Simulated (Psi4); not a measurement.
# GaNH3 (SMILES [NH2][GaH]) at U-r2SCAN/def2-TZVP

What is the vertical ionisation energy of GaNH3 at U-r2SCAN/def2-TZVP? The job is set up through an ASE script.

The calculation is run with Psi4 1.11.

2 further runs of the same task are left out: 1 that didn't finish, 1 set aside as unsound or not needed.

## (1) The system as given

GaNH3 has 5 atoms, charge 0, and is taken as a doublet. As SMILES, `[NH2][GaH]`. The coordinates come from a PBE0-D4/def2-TZVP relaxation. This is one conformer, not always the lowest.

Bond lengths: N1–Ga2 1.825 Å, N1–H3 1.008 Å, N1–H4 1.006 Å, Ga2–H5 1.594 Å. Angles: N1–Ga2–H5 116.9°, Ga2–N1–H3 123.8°, Ga2–N1–H4 124.3°, H3–N1–H4 111.9°.

## (2) A single-point energy at U-r2SCAN/def2-TZVP

run_ase.py

```python
import numpy as np
from ase.calculators.psi4 import Psi4
from ase import Atoms

mol = Atoms(['N', 'Ga', 'H', 'H', 'H'], positions=[
    [-0.211900, -0.684000, 0.064700],
    [0.815500, 0.782900, 0.417000],
    [-0.946800, -0.701300, -0.625100],
    [-0.115200, -1.569300, 0.532000],
    [0.508200, 2.097900, -0.430100],
])
calc = Psi4(atoms=mol, method='r2scan', basis='def2-TZVP', memory='2200MB', num_threads=1, charge=0, multiplicity=2, label='calc', reference='uks')
calc.psi4.set_options({'puream': True, 'e_convergence': 1e-09, 'd_convergence': 1e-08, 'scf_type': 'pk', 'dft_radial_points': 99, 'dft_spherical_points': 590, 'maxiter': 100})
mol.calc = calc

print(f'energy: {mol.get_potential_energy():.6f} eV')
```

Run with:

```
$ python run_ase.py
```

calc.dat:

```text
[...]
  Running in c1 symmetry.
[...]
  Nuclear repulsion =   95.419926874908640
[...]
  Multiplicity = 2
[...]
  Nalpha       = 21
  Nbeta        = 20
[...]
    Number of basis functions: 97
[...]
   @UKS iter   1: -1979.19010168785076   -1.17413e+00   3.46238e-02 ADIIS/DIIS
[...]
   @UKS iter  15: -1981.36255911288549   -1.11413e-11   5.33847e-09 DIIS
[...]
   @S^2 Observed:                7.555541701E-01
[...]
    Orbital Energies [Eh]
    ---------------------
    Alpha Occupied:
       1A   -371.970626     2A    -45.718287     3A    -40.442030
       4A    -40.440447     5A    -40.438495     6A    -14.140766
       7A     -5.425607     8A     -3.694940     9A     -3.689123
      10A     -3.684699    11A     -0.805877    12A     -0.740155
      13A     -0.738438    14A     -0.735165    15A     -0.734197
      16A     -0.725154    17A     -0.447447    18A     -0.422906
      19A     -0.313715    20A     -0.232850    21A     -0.181683
    Alpha Virtual:
      22A     -0.057088    23A      0.018765    24A      0.067088
      25A      0.105945    26A      0.113083    27A      0.172620
[...]
  @UKS Final Energy: -1981.36255911288549
   => Energetics <=
    Nuclear Repulsion Energy =             95.4199268749086400
    One-Electron Energy =               -2950.7365167787456812
    Two-Electron Energy =                 957.0089559946993631
    DFT Exchange-Correlation Energy =     -83.0549252037476720
    Empirical Dispersion Energy =           0.0000000000000000
    VV10 Nonlocal Energy =                  0.0000000000000000
    Total Energy =                      -1981.3625591128854921
[...]
 Multipole Moments:
 ------------------------------------------------------------------------------------
     Multipole            Electronic (a.u.)      Nuclear  (a.u.)        Total (a.u.)
 ------------------------------------------------------------------------------------
 L = 1.  Multiply by 2.5417464519 to convert [e a0] to [Debye]
 Dipole X            :          3.3659280           -3.5661113           -0.2001833
 Dipole Y            :          2.9760809           -3.3622894           -0.3862086
 Dipole Z            :          1.9278927           -1.9542468           -0.0263540
 Magnitude           :                                                    0.4358038
[...]
```

Standard output:

```text
energy: -53915.621450 eV
```

Wall time 33 s (1 thread of AMD EPYC 9R45 (Zen 5), shared host); peak memory 1.3 GiB.

## (3) The singlet cation: energy and forces at r2SCAN/def2-TZVP

run_ase.py

```python
import numpy as np
from ase.calculators.psi4 import Psi4
from ase import Atoms

atoms = Atoms(['N', 'Ga', 'H', 'H', 'H'], positions=[
    [-0.211900, -0.684000, 0.064700],
    [0.815500, 0.782900, 0.417000],
    [-0.946800, -0.701300, -0.625100],
    [-0.115200, -1.569300, 0.532000],
    [0.508200, 2.097900, -0.430100],
])
calc = Psi4(atoms=atoms, method='r2scan', basis='def2-TZVP', memory='2200MB', num_threads=1, charge=1, multiplicity=1, label='gah3n')
calc.psi4.set_options({'puream': True, 'e_convergence': 1e-09, 'd_convergence': 1e-08, 'scf_type': 'pk', 'dft_radial_points': 99, 'dft_spherical_points': 590})
atoms.calc = calc

forces = atoms.get_forces()
print(f'energy: {atoms.get_potential_energy():.6f} eV')
print('forces / eV A^-1')
print(np.round(forces, 5))
```

Run with:

```
$ python run_ase.py
```

gah3n.dat:

```text
[...]
  Running in c1 symmetry.
[...]
  Nuclear repulsion =   95.419926874908640
[...]
  Multiplicity = 1
[...]
  Nalpha       = 20
  Nbeta        = 20
[...]
    Number of basis functions: 97
[...]
   @RKS iter   1: -1979.13436010715213   -1.11839e+00   3.34532e-02 ADIIS/DIIS
[...]
   @RKS iter  14: -1981.06500906988435    1.59162e-12   2.68541e-09 DIIS
[...]
    Orbital Energies [Eh]
    ---------------------
    Doubly Occupied:
       1A   -372.277929     2A    -46.023569     3A    -40.746834
       4A    -40.746828     5A    -40.742677     6A    -14.375650
       7A     -5.730877     8A     -3.998880     9A     -3.997430
      10A     -3.986431    11A     -1.059872    12A     -1.043686
      13A     -1.042879    14A     -1.037377    15A     -1.033771
      16A     -0.995521    17A     -0.668384    18A     -0.664742
      19A     -0.557479    20A     -0.457239
[...]
  @RKS Final Energy: -1981.06500906988435
   => Energetics <=
    Nuclear Repulsion Energy =             95.4199268749086400
    One-Electron Energy =               -2939.1513005816855184
    Two-Electron Energy =                 945.4382216274788107
    DFT Exchange-Correlation Energy =     -82.7718569905862722
    Empirical Dispersion Energy =           0.0000000000000000
    VV10 Nonlocal Energy =                  0.0000000000000000
    Total Energy =                      -1981.0650090698843542
[...]
 Multipole Moments:
 ------------------------------------------------------------------------------------
     Multipole            Electronic (a.u.)      Nuclear  (a.u.)        Total (a.u.)
 ------------------------------------------------------------------------------------
 L = 1.  Multiply by 2.5417464519 to convert [e a0] to [Debye]
 Dipole X            :          3.8263312           -3.5661113            0.2602199
 Dipole Y            :          3.3170693           -3.3622894           -0.0452201
 Dipole Z            :          2.2202621           -1.9542468            0.2660153
 Magnitude           :                                                    0.3748645
[...]
  -Total Gradient:
     Atom            X                  Y                   Z
    ------   -----------------  -----------------  -----------------
       1       -0.033738685833    -0.007600939118    -0.028811044344
       2        0.050164610364     0.012570532959     0.042219811027
       3        0.002217569885    -0.008891962182     0.005909154342
       4        0.000797761337     0.004830185363    -0.001281774196
       5       -0.019062547798    -0.000895208990    -0.017682508661
[...]
```

The script printed:

```text
energy: -53907.524701 eV
forces / eV A^-1
[[ 1.73491  0.39086  1.48152]
 [-2.57957 -0.6464  -2.17103]
 [-0.11403  0.45724 -0.30386]
 [-0.04102 -0.24838  0.06591]
 [ 0.98024  0.04603  0.90927]]
```

It took 23 s on 1 thread of AMD EPYC 9R45 (Zen 5), shared host; peak memory 1.3 GiB.

## (4) What came out

Level: U-r2SCAN/def2-TZVP.

| quantity | value |
| --- | --- |
| doublet GaNH3: total energy | -1981.36256 Eh |
| doublet GaNH3: dipole moment | 1.11 D |
| doublet GaNH3: HOMO energy (highest over α and β) | -4.94 eV |
| doublet GaNH3: LUMO energy (lowest over α and β) | -2.79 eV |
| doublet GaNH3: ⟨S²⟩ | 0.756 |
| singlet cation: total energy | -1981.06501 Eh |
| singlet cation: HOMO energy | -12.44 eV |
| singlet cation: LUMO energy | -10.92 eV |
| singlet cation: HOMO–LUMO gap | 1.52 eV |
| singlet cation: largest force on an atom | 3.433 eV/Å |
| vertical ionisation energy (to the singlet cation) | 8.097 eV |

In words: The vertical ionisation energy comes to 8.10 eV (781 kJ/mol). Only the singlet of the ionised species was computed; a triplet could lie lower.
